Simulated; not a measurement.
# InTe4: the cost of one run

Program: an electronic-structure code. Level of theory: DFT PBE, scalar-relativistic, plane waves, PAW, unless a step names another level. These are calculated values, not measurements.

11 further runs of the same task are left out: 2 that didn't finish, 9 set aside as unsound or not needed.

## Step 1: Plan

Pauling electronegativities: In 1.78, Te 2.10 (spread 0.32). No set of common oxidation states balances it. Tabulated atomic sizes suggest about 31 Å³/atom. 33 candidates were drawn, by swapping species into database cells of other compounds, at random by space group and Wyckoff sites, or by hand, as the table says:

| name | made from | space group no. | Wyckoff sites | atoms (primitive cell) | V (Å³/atom) |
| --- | --- | --- | --- | --- | --- |
| c01 | random | 166 | In 3b; Te 9e, 3a | 5 | 40.4 |
| c02 | random | 167 | In 6a; Te 18e, 6b | 10 | 34.7 |
| c03 | database cell of Mn4N | 221 | In 1b; Te 1a, 3c | 5 | 33.5 |
| c04 | database cell of NaGa4 | 139 | In 2a; Te 4e, 4d | 5 | 34.5 |
| c05 | random | 191 | In 1a; Te 3f, 1b | 5 | 39.5 |
| c06 | random | 187 | In 1b; Te 1d, 2h, 1e | 5 | 38.5 |
| c07 | built by hand: Fe4C-type tetrahedral InTe4 | 215 | In 1a; Te 4e | 5 | 31.1 |
| c08 | database cell of SnI4 | 215 | In 1a; Te 4e | 5 | 35.8 |
| c09 | random | 139 | In 2a; Te 8j | 5 | 39.6 |
| c10 | random | 186 | In 2b; Te 2a, 6c | 10 | 34.0 |
| c11 | random | 194 | In 2a; Te 6h, 2b | 10 | 33.0 |
| c12 | built by hand: NbTe4 subcell | 124 | In 2a; Te 8m | 10 | 31.2 |
| c13 | random | 186 | In 2b; Te 2b, 2a, 2b, 2a | 10 | 35.4 |
| c14 | random | 229 | In 2a; Te 8c | 5 | 38.0 |
| c15 | built by hand: SnF4 | 139 | In 2a; Te 4e, 4c | 5 | 31.2 |
| c16 | random | 129 | In 2a; Te 8i | 10 | 40.1 |
| c17 | database cell of YbAu4 | 87 | In 2a; Te 8h | 5 | 30.6 |
| c18 | random | 221 | In 1a; Te 3c, 1b | 5 | 35.6 |
| c19 | random | 191 | In 2e; Te 6m, 2c | 10 | 38.4 |
| c20 | random | 139 | In 2a; Te 8f | 5 | 33.2 |
| c21 | random | 166 | In 3b; Te 9d, 3a | 5 | 38.5 |
| c22 | random | 69 | In 4a; Te 8c, 8i | 5 | 31.4 |
| c23 | random | 187 | In 1a; Te 2h, 1c, 1b | 5 | 31.3 |
| c24 | random | 191 | In 1a; Te 3g, 1b | 5 | 38.4 |
| c25 | random | 166 | In 3a; Te 9e, 3b | 5 | 40.0 |
| c26 | database cell of YbGa4 | 12 | In 2a; Te 4i, 4h | 5 | 33.5 |
| c27 | random | 187 | In 1b; Te 3k, 1c | 5 | 35.5 |
| c28 | built by hand: PtPb4 | 125 | In 2a; Te 8m | 10 | 31.2 |
| c29 | database cell of SO4 | 216 | In 4a; Te 16e | 5 | 43.7 |
| c30 | random | 156 | In 1a; Te 3d, 1a | 5 | 38.4 |
| c31 | built by hand: Bi2Te3-type ordered InTe4 stack | 166 | In 3a; Te 6c, 6c | 5 | 31.2 |
| c32 | built by hand: MoNi4 | 87 | In 2a; Te 8h | 5 | 31.2 |
| c33 | random | 123 | In 1b; Te 4m | 5 | 33.5 |

## Step 2: Screening run of c10

File input.yaml:

```yaml
crystal:
  lattice:
    - [7.88634975, 0.0, 0.0]
    - [-3.94317487, 6.82977923, 0.0]
    - [0.0, 0.0, 6.3199234]
  atoms:
    - { symbol: In, position: [0.33333333, 0.66666667, 0.86451336] }
    - { symbol: In, position: [0.66666667, 0.33333333, 0.36451336] }
    - { symbol: Te, position: [0.0, 0.0, 0.89517321] }
    - { symbol: Te, position: [0.0, 0.0, 0.39517321] }
    - { symbol: Te, position: [0.81291023, 0.18708977, 0.72262189] }
    - { symbol: Te, position: [0.81291023, 0.62582047, 0.72262189] }
    - { symbol: Te, position: [0.37417953, 0.18708977, 0.72262189] }
    - { symbol: Te, position: [0.18708977, 0.81291023, 0.22262189] }
    - { symbol: Te, position: [0.18708977, 0.37417953, 0.22262189] }
    - { symbol: Te, position: [0.62582047, 0.81291023, 0.22262189] }
basis:
  ecutwfc: 420
kpoints:
  mp_grid: { grid: [3, 3, 3] }
hamiltonian:
  xc: pbe
scf:
  occupations: { method: gaussian, width: 0.2 }
  lower_state_search: "off"
output:
  forces: true
  stress: true
  eigenvalues: true
relax:
  adjacent_minimum: "off"
  f_tol: 0.08
  max_steps: 16
  cell: { stress_tol: 0.8 }
```

On the command line:

```
$ dft run input.yaml --threads 1 --pin off --max-ram 2560MiB --backend cpu --events-out ev --progress --plain --runs-dir out
```

What time and memory should one allow on 1 thread of Intel Xeon at 2.70GHz, shared host?

About 4.6 min, with a peak of 0.67 GiB.
